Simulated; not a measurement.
# Li3Sc: structure types compared, part 2 of 3

Aim: relax 2 candidate structures of Li3Sc by the same steps and rank them by energy.

DFT PBE, scalar-relativistic, plane waves, PAW. The steps go on from the part before.

## 4. Relaxing cell and atoms (candidate A)

input.yaml

```yaml
crystal:
  lattice:
    - [5.1929754381, 0.0, 0.0]
    - [-2.596487719, 4.4972486506, 0.0]
    - [0.0, 0.0, 6.1708342383]
  atoms:
    - { symbol: Li, position: [0.0, 0.0, 0.5] }
    - { symbol: Li, position: [0.3333333333, 0.6666666667, 0.0] }
    - { symbol: Li, position: [0.6666666667, 0.3333333333, 0.0] }
    - { symbol: Sc, position: [0.0, 0.0, 0.0] }
basis:
  ecutwfc: 420
kpoints:
  mp_grid: { grid: [12, 12, 8] }
hamiltonian:
  xc: pbe
scf:
  occupations: { method: gaussian, width: 0.1 }
output:
  forces: true
  stress: true
  eigenvalues: true
  write_density: true
  write_potential: true
  elf: true
  volumetric_format: npy
relax:
  adjacent_minimum: "off"
  f_tol: 0.01
  max_steps: 80
  cell: { stress_tol: 0.05 }
```

On the command line:

```
$ dft run input.yaml --threads 1 --pin off --max-ram 2560MiB --backend cpu --events-out ev --progress --plain --runs-dir out
```

The program printed:

```text
Warning: RAYON_NUM_THREADS=1 ignored (pool sized by the plan → 1); use --threads N
Engine: dft, aarch64-unknown-linux-gnu
Pseudopotentials: kind: paw
Pseudopotential: Li, paw, valence charge 3, recommended cutoff 420 eV (normal), Li.paw
Pseudopotential: Sc, paw, valence charge 11, recommended cutoff 420 eV (normal), Sc.paw
Functional definition: PBE
  parameter kappa = 0.804
  parameter beta = 0.06672455060314922
  exchange = pbe_x(kappa = kappa, mu = beta*pi^2/3)
  correlation = pbe_c(beta = beta)
Crystal: 4 atoms, lattice volume = 144.114 Å³
Basis set: ecut = 420 eV, 2823 PW (Γ), exchange–correlation on 72×72×90 points (8 copies of the dense FFT grid, shifted against one another)
Bands: 14, of which v1, the nominal top of the filled ones, is band 10 counted from 1 (9 counted from 0)
Symmetry: 24 space group operations
Space group: P6/mmm (ITA 191), of the structure as read, at distance tolerance 5.2e-5 Å
k-points: 95 of 1152
Non-local potential: Li, projectors of the file, l = 0: 3, l = 1: 2, l = 2: 1
Non-local potential: Sc, projectors of the file, l = 0: 3, l = 1: 2, l = 2: 3, l = 3: 1
PAW form: soft (Blöchl's): semilocal exchange-correlation on the pseudo side does not see the compensation charge
PAW one-centre angular grid: Li, 110 points (default); XC on 64 Gauss nodes
PAW one-centre angular grid: Sc, 590 points (default); XC on 64 Gauss nodes
Initial density: superposition of atomic densities (neutral atoms: chi_scale 0, normalization atom), corrected by the library's trained network
Initial wavefunctions: pseudopotential atomic-orbital guess
Functional: x = pbe(κ = 0.804, μ = 0.2195149727645171), c = pbe(β = 0.06672455060314922)
SCF iter   1: F=—  HF=-2746.435937 eV  |F-HF|=—  |Δ(HF+E_count)|=         —  Δρ=9.71e-3  dr2=2.58e-1  ethr=1.77e-3  ⟨swp⟩=4.2  Hψ=6575  notcnv=0
preconditioner: auto → Kerker (q_TF=auto, 1.963 Å⁻¹)  [metal: Δε(μ)=0.003 eV  Ē_g=1.399 eV  σ=0.100 eV  W_gap=0.02  n_scr=20 (ndim 8)  ℏωp=7.6 eV  f_vac=0.002  D(μ)=8.77/eV (n_scr^D=84)]
SCF iter   2: F=—  HF=-2746.405593 eV  |F-HF|=—  |Δ(HF+E_count)|=   3.03e-2  Δρ=2.80e-3  dr2=2.87e-2  ethr=1.29e-3  ⟨swp⟩=2.0  Hψ=2318  notcnv=0
SCF iter   3: F=—  HF=-2746.403143 eV  |F-HF|=—  |Δ(HF+E_count)|=   2.45e-3  Δρ=7.32e-4  dr2=1.36e-3  ethr=1.43e-4  ⟨swp⟩=2.0  Hψ=1489  notcnv=0
SCF iter   4: F=—  HF=-2746.403303 eV  |F-HF|=—  |Δ(HF+E_count)|=   1.60e-4  Δρ=2.49e-4  dr2=1.17e-4  ethr=6.80e-6  ⟨swp⟩=2.0  Hψ=1484  notcnv=0
SCF iter   5: F=—  HF=-2746.403346 eV  |F-HF|=—  |Δ(HF+E_count)|=   4.26e-5  Δρ=5.25e-5  dr2=8.29e-6  ethr=5.83e-7  ⟨swp⟩=2.0  Hψ=1646  notcnv=0
SCF iter   6: F=—  HF=-2746.403356 eV  |F-HF|=—  |Δ(HF+E_count)|=   9.71e-6  Δρ=1.70e-5  dr2=5.72e-7  ethr=4.14e-8  ⟨swp⟩=2.0  Hψ=1666  notcnv=0
SCF iter   7: F=-2746.403356 eV  HF=-2746.403356 eV  |F-HF|=3.95e-9  |Δ(HF+E_count)|=   5.83e-8  Δρ=3.51e-6  dr2=3.08e-8  ethr=5.00e-10  ⟨swp⟩=8.4  Hψ=8456  notcnv=0
SCF 1 converged in 7 iterations: F = -2746.403356 eV  dr2 = 3.08e-8
relax step   1: F+E_penalty+E_count = -2746.40335559 eV  Δ(F+E_penalty+E_count) = +0.000e0 eV  max|allowed force component| = 6.939e-18 eV/Å  Δτ_max = 0.0000 Å  P = -0.008 GPa  Ω = 144.114 Å³  (7 SCF iters, dr2 threshold 1.00e-7 eV, accepted)
Crystal: 4 atoms, lattice volume = 144.001 Å³
Initial density: handed on by an earlier stage of this run
Initial wavefunctions: those handed on with the density
iter 1 solved again at ethr=2.02e-6 eV; its pass at ethr=3.10e-3 eV (dr2=4.04e-4 eV) is discarded
SCF iter   1: F=—  HF=-2746.403813 eV  |F-HF|=—  |Δ(HF+E_count)|=         —  Δρ=4.18e-4  dr2=4.56e-4  ethr=2.02e-6  ⟨swp⟩=2.7  Hψ=7529  notcnv=0
preconditioner: auto → Kerker (q_TF=auto, 1.963 Å⁻¹)  [metal: Δε(μ)=0.007 eV  Ē_g=1.481 eV  σ=0.100 eV  W_gap=0.04  n_scr=20 (ndim 8)  ℏωp=7.6 eV  f_vac=0.000  D(μ)=8.67/eV (n_scr^D=84)]
SCF iter   2: F=—  HF=-2746.403750 eV  |F-HF|=—  |Δ(HF+E_count)|=   6.31e-5  Δρ=1.06e-4  dr2=5.65e-5  ethr=2.02e-6  ⟨swp⟩=1.1  Hψ=1338  notcnv=0
SCF iter   3: F=—  HF=-2746.403746 eV  |F-HF|=—  |Δ(HF+E_count)|=   3.83e-6  Δρ=3.84e-5  dr2=1.10e-5  ethr=2.82e-7  ⟨swp⟩=1.0  Hψ=1330  notcnv=0
SCF iter   4: F=—  HF=-2746.403743 eV  |F-HF|=—  |Δ(HF+E_count)|=   2.67e-6  Δρ=2.15e-5  dr2=9.78e-7  ethr=5.48e-8  ⟨swp⟩=2.0  Hψ=1576  notcnv=0
SCF iter   5: F=—  HF=-2746.403743 eV  |F-HF|=—  |Δ(HF+E_count)|=   8.79e-8  Δρ=7.86e-6  dr2=5.76e-8  ethr=4.89e-9  ⟨swp⟩=2.8  Hψ=2285  notcnv=0
SCF iter   6: F=-2746.403743 eV  HF=-2746.403743 eV  |F-HF|=1.03e-9  |Δ(HF+E_count)|=   3.41e-9  Δρ=1.45e-6  dr2=6.91e-9  ethr=2.04e-10  ⟨swp⟩=6.4  Hψ=6540  notcnv=0
SCF 2 converged in 6 iterations: F = -2746.403743 eV  dr2 = 6.91e-9
relax step   2: F+E_penalty+E_count = -2746.40374330 eV  Δ(F+E_penalty+E_count) = -3.877e-4 eV  max|allowed force component| = 8.674e-18 eV/Å  Δτ_max = 0.0000 Å  P = +0.001 GPa  Ω = 144.001 Å³  energy of the carried Pulay correction = +2.081e-6 eV  (6 SCF iters, dr2 threshold 4.09e-8 eV, accepted)
Crystal: 4 atoms, lattice volume = 143.983 Å³
Basis set: ecut = 420 eV, 2835 PW (Γ), exchange–correlation on 72×72×90 points (8 copies of the dense FFT grid, shifted against one another)
iter 1 solved again at ethr=6.76e-6 eV; its pass at ethr=3.10e-3 eV (dr2=1.35e-3 eV) is discarded
SCF iter   1: F=—  HF=-2746.404316 eV  |F-HF|=—  |Δ(HF+E_count)|=         —  Δρ=7.66e-4  dr2=1.51e-3  ethr=6.76e-6  ⟨swp⟩=2.0  Hψ=7738  notcnv=0
preconditioner: auto → Kerker (q_TF=auto, 1.963 Å⁻¹)  [metal: Δε(μ)=0.004 eV  Ē_g=1.483 eV  σ=0.100 eV  W_gap=0.02  n_scr=20 (ndim 8)  ℏωp=7.6 eV  f_vac=0.000  D(μ)=8.52/eV (n_scr^D=84)]
SCF iter   2: F=—  HF=-2746.404105 eV  |F-HF|=—  |Δ(HF+E_count)|=   2.11e-4  Δρ=2.07e-4  dr2=2.00e-4  ethr=6.76e-6  ⟨swp⟩=1.1  Hψ=1340  notcnv=0
SCF iter   3: F=—  HF=-2746.404071 eV  |F-HF|=—  |Δ(HF+E_count)|=   3.38e-5  Δρ=6.90e-5  dr2=3.26e-5  ethr=9.98e-7  ⟨swp⟩=1.2  Hψ=1349  notcnv=0
SCF iter   4: F=—  HF=-2746.404069 eV  |F-HF|=—  |Δ(HF+E_count)|=   2.52e-6  Δρ=3.46e-5  dr2=2.52e-6  ethr=1.63e-7  ⟨swp⟩=2.0  Hψ=1568  notcnv=0
SCF iter   5: F=—  HF=-2746.404069 eV  |F-HF|=—  |Δ(HF+E_count)|=   5.51e-7  Δρ=1.07e-5  dr2=1.52e-7  ethr=1.26e-8  ⟨swp⟩=2.2  Hψ=1790  notcnv=0
SCF iter   6: F=-2746.404070 eV  HF=-2746.404070 eV  |F-HF|=7.05e-10  |Δ(HF+E_count)|=   2.67e-8  Δρ=2.46e-6  dr2=1.26e-8  ethr=1.06e-10  ⟨swp⟩=7.2  Hψ=6683  notcnv=0
SCF 3 converged in 6 iterations: F = -2746.404070 eV  dr2 = 1.26e-8
relax step   3: F+E_penalty+E_count = -2746.40406952 eV  Δ(F+E_penalty+E_count) = -3.262e-4 eV  max|allowed force component| = 1.850e-17 eV/Å  Δτ_max = 0.0000 Å  P = +0.006 GPa  Ω = 143.983 Å³  energy of the carried Pulay correction = -6.921e-7 eV  (6 SCF iters, dr2 threshold 2.13e-8 eV, accepted)
Initial wavefunctions: pseudopotential atomic-orbital guess (no wavefunctions were taken with the density)
iter 1 solved again at ethr=5.28e-8 eV; its pass at ethr=3.10e-3 eV (dr2=1.06e-5 eV) is discarded
SCF iter   1: F=—  HF=-2746.404057 eV  |F-HF|=—  |Δ(HF+E_count)|=         —  Δρ=1.23e-5  dr2=1.97e-8  ethr=5.28e-8  ⟨swp⟩=3.1  Hψ=10154  notcnv=0
preconditioner: auto → Kerker (q_TF=auto, 1.963 Å⁻¹)  [metal: Δε(μ)=0.003 eV  Ē_g=1.474 eV  σ=0.100 eV  W_gap=0.02  n_scr=20 (ndim 8)  ℏωp=7.6 eV  f_vac=0.000  D(μ)=8.73/eV (n_scr^D=84)]
SCF iter   2: F=—  HF=-2746.404068 eV  |F-HF|=—  |Δ(HF+E_count)|=   1.04e-5  Δρ=6.31e-6  dr2=9.00e-9  ethr=9.86e-11  ⟨swp⟩=2.0  Hψ=2322  notcnv=0
SCF iter   3: F=—  HF=-2746.404070 eV  |F-HF|=—  |Δ(HF+E_count)|=   1.91e-6  Δρ=1.58e-6  dr2=2.05e-9  ethr=4.50e-11  ⟨swp⟩=2.0  Hψ=1571  notcnv=0
SCF iter   4: F=—  HF=-2746.404070 eV  |F-HF|=—  |Δ(HF+E_count)|=   9.65e-8  Δρ=4.31e-7  dr2=6.62e-10  ethr=1.03e-11  ⟨swp⟩=2.0  Hψ=1504  notcnv=0
SCF iter   5: F=—  HF=-2746.404070 eV  |F-HF|=—  |Δ(HF+E_count)|=  3.42e-10  Δρ=3.42e-7  dr2=3.09e-10  ethr=3.31e-12  ⟨swp⟩=1.9  Hψ=1437  notcnv=0
SCF iter   6: F=—  HF=-2746.404070 eV  |F-HF|=—  |Δ(HF+E_count)|=  3.53e-10  Δρ=1.42e-7  dr2=7.52e-11  ethr=1.55e-12  ⟨swp⟩=1.3  Hψ=1362  notcnv=0
SCF iter   7: F=-2746.404070 eV  HF=-2746.404070 eV  |F-HF|=3.64e-12  |Δ(HF+E_count)|=  5.18e-11  Δρ=6.09e-8  dr2=9.94e-12  ethr=1.00e-12  ⟨swp⟩=5.0  Hψ=4790  notcnv=0
SCF 4 converged in 7 iterations: F = -2746.404070 eV  dr2 = 9.94e-12
relax step   4: F+E_penalty+E_count = -2746.40406961 eV  Δ(F+E_penalty+E_count) = -9.655e-8 eV  max|allowed force component| = 1.503e-17 eV/Å  Δτ_max = 0.0000 Å  P = +0.006 GPa  Ω = 143.983 Å³  stress off target by 1.01e-2 GPa  SCF on the basis re-selected at this cell (its energy is not comparable with the rows above)  (7 SCF iters)
basis re-selected at this cell: Δ(F+E_penalty+E_count) = -9.655e-8 eV, ΔP = -0.000 GPa vs the last step (what re-selecting the basis moved, of the pressure what is left beyond the Pulay correction that the steps carried, after the strain that the cell walked since its last selection, with what the two solves' SCF thresholds leave and, on support functions, any second-order correction that the steps lacked; it is no measure of the basis error at this ecutwfc). This SCF's stress stands 1.01e-2 GPa from its target on what of the cell is left free (relax.cell.stress_tol is 5.00e-2 GPa) and its largest allowed force component is 1.50e-17 eV/Å (relax.f_tol is 1.00e-2 eV/Å): within both
SCF converged after 7 iterations
Free energy (F): -2746.404070 eV
Harris-Foulkes:  -2746.404070 eV  (|F-HF|=3.64e-12)
Internal energy: -2746.360439 eV  (E = F + TS)
E sigma→0 (E₀):  -2746.382254 eV
Entropy (-TS):   -0.043630 eV (-10.908 meV/atom)
Fermi energy:    0.788990 eV
--- Per-component energies (eV) ---
  E_band       = -547.330885
  E_kinetic    = 319.772030
  E_local      = -1910.271167  (includes V_loc(G=0)·N_el)
  E_nonlocal   = -14.417058
  E_hartree    = 687.397301
  E_xc         = -130.565086
  E_vxc        = -162.746043  (∫ρ·V_xc dr)
  E_paw        = -1018.908041  (= ΣΔE_a)
  E_vpaw       = -154.463215  (= ΣTr[D̂ρ^β])
  E_aug_tail   = 0.000054  (compensation charges beyond the density's cutoff)
  E_ewald      = -679.368472
  E_smearing   = -0.043630  (= −TS)
  E_closure    = 0.000000  (closes the sum)
  Σ components = -2746.404070   (vs F -2746.404070, Δ=0.00e0)
--- Forces (eV/Å), atoms counted from 1 ---
  atom   1  Li    -0.00000000     0.00000000     0.00000000
  atom   2  Li     0.00000000     0.00000000     0.00000000
  atom   3  Li     0.00000000    -0.00000000     0.00000000
  atom   4  Sc     0.00000000    -0.00000000     0.00000000
  max |Σ_I F_I| component: 2.63e-31 eV/Å
--- Stress (GPa, compression-positive) ---
        0.004049       0.000000       0.000000
        0.000000       0.004049       0.000000
        0.000000       0.000000       0.010051
  P = ⅓ Tr σ = 0.0060 GPa (0.060 kbar)
--- Band table (eV; the first three rows and the last of 95) ---
  k-point 0: bands = ["-49.8042", "-47.1402", "-45.4363", "-45.4242", "-28.5797", "-28.3465", "-28.3465", "-2.3535", "0.6777", "0.7517", "0.7517", "0.8316", "1.6875", "1.6875"]
  k-point 1: bands = ["-49.8042", "-47.1402", "-45.4363", "-45.4242", "-28.5797", "-28.3465", "-28.3465", "-2.3163", "0.4081", "0.7543", "0.7543", "0.9184", "1.6689", "1.6689"]
  k-point 2: bands = ["-49.8042", "-47.1402", "-45.4363", "-45.4242", "-28.5796", "-28.3465", "-28.3465", "-2.2146", "-0.0170", "0.7606", "0.7606", "0.9565", "1.6267", "1.6267"]
  k-point 94: bands = ["-49.8041", "-47.1402", "-45.4303", "-45.4303", "-28.5795", "-28.3471", "-28.3471", "-0.5834", "0.4004", "0.4004", "0.8161", "0.8161", "1.0858", "1.3840"]
--- Relaxed structure (3 steps of the walk, 3 accepted, 1 SCFs on fresh bases) ---
  F+E_penalty+E_count = -2746.40406961 eV   max|allowed force component| = 1.503e-17 eV/Å   (the final SCF, on the basis selected at the relaxed cell)
  cell:  # Å, volume = 143.9835 Å³
    - [5.171593260670125, -2.874859912079999e-11, 0.0]
    - [-2.585796630310165, 4.478731141795102, 0.0]
    - [0.0, 0.0, 6.216318098299696]
  atoms:
    - { symbol: Li, position: [1.3733759582309646e-34, 3.747154832419345e-35, 0.5] }
    - { symbol: Li, position: [0.33333333333333326, 0.6666666666666666, 0.0] }
    - { symbol: Li, position: [0.6666666666666667, 0.3333333333333332, 0.0] }
    - { symbol: Sc, position: [8.895515930410656e-35, 3.0334110548013955e-35, 0.0] }
```

It took 51 s on 1 thread of Arm Neoverse V1, shared host; peak memory 0.5 GiB.

Relaxation path:

```csv
step,E - E(step 1) (eV/cell),largest force component (eV/Å),pressure (GPa),volume (Å³)
1,0.0000,0.0000,-0.01,144.11
2,-0.0004,0.0000,0.00,144.00
3,-0.0007,0.0000,0.01,143.98
4,-0.0007,0.0000,0.01,143.98
```

Step 1 is the start. Step 4 repeats the geometry before it on a plane-wave basis chosen anew for that cell, so its energy need not be comparable with the rows above.

|  | before | after | change |
| --- | --- | --- | --- |
| a (Å) | 5.193 | 5.172 | -0.4 % |
| b (Å) | 5.193 | 5.172 | -0.4 % |
| c (Å) | 6.171 | 6.216 | +0.7 % |
| volume (Å³/atom) | 36.03 | 36.00 | -0.1 % |
| shortest distance (Å) | 2.998 | 2.986 | -0.4 % |
| space group (0.01 Å) | P6/mmm | P6/mmm | same |

The run keeps the 24 symmetry operations of the start, so it could not have lowered the symmetry.

Density in a lattice plane of the grid's cell (edges 5.17 and 5.17 Å, at 0.000 of the third edge), which holds Li and Sc.

Values in e/Å³, 12 rows by 12 columns:
```
5.51 1.70 0.21 0.10 0.08 0.07 0.07 0.08 0.10 0.21 1.65 5.41
0.91 0.21 0.10 0.08 0.09 0.13 0.08 0.08 0.10 0.20 0.82 1.65
0.14 0.10 0.08 0.18 2.25 1.84 0.09 0.08 0.10 0.13 0.20 0.21
0.09 0.08 0.09 2.25 8.30 2.02 0.08 0.08 0.09 0.10 0.10 0.10
0.08 0.07 0.13 1.84 2.02 0.16 0.07 0.08 0.08 0.08 0.08 0.08
0.08 0.07 0.08 0.09 0.08 0.07 0.08 0.07 0.08 0.09 0.08 0.07
0.08 0.08 0.08 0.08 0.08 0.08 0.07 0.16 2.02 1.84 0.13 0.07
0.09 0.10 0.10 0.10 0.09 0.08 0.08 2.02 8.30 2.25 0.09 0.08
0.14 0.21 0.20 0.13 0.10 0.08 0.09 1.84 2.25 0.18 0.08 0.10
0.91 1.65 0.82 0.20 0.10 0.08 0.08 0.13 0.09 0.08 0.10 0.21
5.51 5.41 1.65 0.21 0.10 0.08 0.07 0.07 0.08 0.10 0.21 1.70
7.46 5.51 0.91 0.14 0.09 0.08 0.08 0.08 0.09 0.14 0.91 5.51
```
Columns run along the first of these edges and rows up along the second, over one cell in 12 and 12 even steps from the bottom left corner. Atoms in the plane (fractional): Li at (0.33, 0.67), Li at (0.67, 0.33), Sc at (0.00, 0.00).

ELF in the same plane.

Values, 12 rows by 12 columns:
```
0.62 0.66 0.16 0.39 0.66 0.51 0.51 0.67 0.41 0.15 0.65 0.64
0.50 0.16 0.28 0.33 0.07 0.05 0.04 0.36 0.29 0.14 0.48 0.65
0.17 0.39 0.33 0.08 0.67 0.71 0.02 0.35 0.40 0.16 0.14 0.15
0.66 0.66 0.07 0.67 0.99 0.68 0.05 0.67 0.66 0.40 0.29 0.41
0.84 0.51 0.05 0.71 0.68 0.06 0.51 0.83 0.67 0.35 0.36 0.67
0.84 0.51 0.04 0.02 0.05 0.51 0.83 0.51 0.05 0.02 0.04 0.51
0.84 0.67 0.36 0.35 0.67 0.83 0.51 0.06 0.68 0.71 0.05 0.51
0.66 0.41 0.29 0.40 0.66 0.67 0.05 0.68 0.99 0.67 0.07 0.66
0.17 0.15 0.14 0.16 0.40 0.35 0.02 0.71 0.67 0.08 0.33 0.39
0.50 0.65 0.48 0.14 0.29 0.36 0.04 0.05 0.07 0.33 0.28 0.16
0.62 0.64 0.65 0.15 0.41 0.67 0.51 0.51 0.66 0.39 0.16 0.66
0.00 0.62 0.50 0.17 0.66 0.84 0.84 0.84 0.66 0.17 0.50 0.62
```
Columns run along the first of these edges and rows up along the second, over one cell in 12 and 12 even steps from the bottom left corner. Atoms in the plane (fractional): Li at (0.33, 0.67), Li at (0.67, 0.33), Sc at (0.00, 0.00).

Both are smooth fields of the valence electrons: close to the nuclei they are not physical.

Outside the cores ELF peaks at 0.84 on the Li–Li line, 1.5 Å from Li; 0.57 beside Li, off the lines to its neighbours, 1.5 Å from Li.

## 5. Variant: ecutwfc 40.4 Ry

input.yaml

```yaml
crystal:
  lattice:
    - [5.1715932607, 0.0, 0.0]
    - [-2.5857966303, 4.4787311418, 0.0]
    - [0.0, 0.0, 6.2163180983]
  atoms:
    - { symbol: Li, position: [0.0, 0.0, 0.5] }
    - { symbol: Li, position: [0.3333333333, 0.6666666667, 0.0] }
    - { symbol: Li, position: [0.6666666667, 0.3333333333, 0.0] }
    - { symbol: Sc, position: [0.0, 0.0, 0.0] }
basis:
  ecutwfc: "40.4 Ry"
kpoints:
  mp_grid: { grid: [12, 12, 8] }
hamiltonian:
  xc: pbe
scf:
  occupations: { method: gaussian, width: 0.1 }
output:
  forces: true
  eigenvalues: true
  stress: true
```

On the command line:

```
$ dft run input.yaml --threads 1 --pin off --max-ram 2560MiB --backend cpu --events-out ev --progress --plain --runs-dir out
```

The program printed (excerpt; [...] marks lines left out):

```text
Warning: RAYON_NUM_THREADS=1 ignored (pool sized by the plan → 1); use --threads N
[...]
[... 4 set-up lines as earlier in the session ...]
[...]
Crystal: 4 atoms, lattice volume = 143.983 Å³
[...]
  atom   4  Sc     0.00000000    -0.00000000     0.00000000
[...]
--- Stress (GPa, compression-positive) ---
        0.004101       0.000000       0.000000
       -0.000000       0.004101       0.000000
        0.000000       0.000000       0.010491
  P = ⅓ Tr σ = 0.0062 GPa (0.062 kbar)
--- Band table (eV; the first three rows and the last of 95) ---
  k-point 0: bands = ["-49.8049", "-47.1398", "-45.4368", "-45.4246", "-28.5798", "-28.3466", "-28.3466", "-2.3536", "0.6777", "0.7517", "0.7517", "0.8316", "1.6876", "1.6876"]
[...]
```

Wall time 13 s (1 thread of Arm Neoverse V1, shared host); peak memory 0.55 GiB.

| run | ending | energy change | pressure (GPa) | gap (eV) | force (eV/Å) | cycles | time |
| --- | --- | --- | --- | --- | --- | --- | --- |
| step 4 | converged | 0 | 0.0 | 0.00 | 0.00 | - | 51 s |
| variant | converged | -0.3 meV/atom | 0.0 | 0.00 | 0.00 | 7 | 13 s |

Changing the cutoff hardly moves the energy: -0.3 meV/atom.

## 6. Candidate B: Cu3Au (L1_2) type (Pm-3m, No. 221)

Symmetry: Pm-3m, No. 221, cubic system. The conventional cell has a = 4.346 Å, b = 4.346 Å, c = 4.346 Å, α = 90.00°, β = 90.00°, γ = 90.00°. Li (site symmetry 4/mmm) has 8 Li at 3.07 Å and 4 Sc at 3.07 Å as nearest neighbours. Sc (site symmetry m-3m) has 12 Li at 3.07 Å as nearest neighbours.

```
CELL_PARAMETERS angstrom
4.34585 0.00000 0.00000
0.00000 4.34585 0.00000
0.00000 0.00000 4.34585
ATOMIC_POSITIONS crystal
Li 0.00000 0.50000 0.50000
Li 0.50000 0.00000 0.50000
Li 0.50000 0.50000 0.00000
Sc 0.00000 0.00000 0.00000
```

## 7. Probe: one point at the start (candidate B)

input.yaml

```yaml
crystal:
  lattice:
    - [4.345850663, 0.0, 0.0]
    - [0.0, 4.345850663, 0.0]
    - [0.0, 0.0, 4.345850663]
  atoms:
    - { symbol: Li, position: [0.0, 0.5, 0.5] }
    - { symbol: Li, position: [0.5, 0.0, 0.5] }
    - { symbol: Li, position: [0.5, 0.5, 0.0] }
    - { symbol: Sc, position: [0.0, 0.0, 0.0] }
basis:
  ecutwfc: 420
kpoints:
  mp_grid: { grid: [4, 4, 4] }
hamiltonian:
  xc: pbe
scf:
  occupations: { method: gaussian, width: 0.1 }
  lower_state_search: "off"
output:
  forces: true
  stress: true
  eigenvalues: true
```

On the command line:

```
$ dft run input.yaml --threads 1 --pin off --max-ram 2560MiB --backend cpu --events-out ev --progress --plain --runs-dir out
```

The program printed (excerpt; [...] marks lines left out):

```text
Warning: RAYON_NUM_THREADS=1 ignored (pool sized by the plan → 1); use --threads N
[...]
[... 4 set-up lines as earlier in the session ...]
[...]
Crystal: 4 atoms, lattice volume = 82.078 Å³
[...]
  atom   4  Sc    -0.00000000    -0.00000000     0.00000000
[...]
--- Stress (GPa, compression-positive) ---
        0.879082       0.000000       0.000000
       -0.000000       0.879082       0.000000
        0.000000       0.000000       0.879082
  P = ⅓ Tr σ = 0.8791 GPa (8.791 kbar)
--- Band table (eV; the first three rows and the last of 10) ---
  k-point 0: bands = ["-46.8587", "-42.3116", "-42.2938", "-42.2938", "-25.4491", "-25.4491", "-25.4491", "-0.5280", "3.6304", "3.6304", "4.9276", "4.9276", "4.9276", "5.2618", "5.2618", "5.2618", "8.4267", "10.7254"]
[...]
```

Wall time 1.1 s (1 thread of Arm Neoverse V1, shared host); peak memory 0.3 GiB.

Read-out: pressure 0.9 GPa, largest force 0.00 eV/Å, gap on this mesh none (metal). By this gap the next run takes a mesh of 10×10×10.

(Continued in part 3 of 3.)
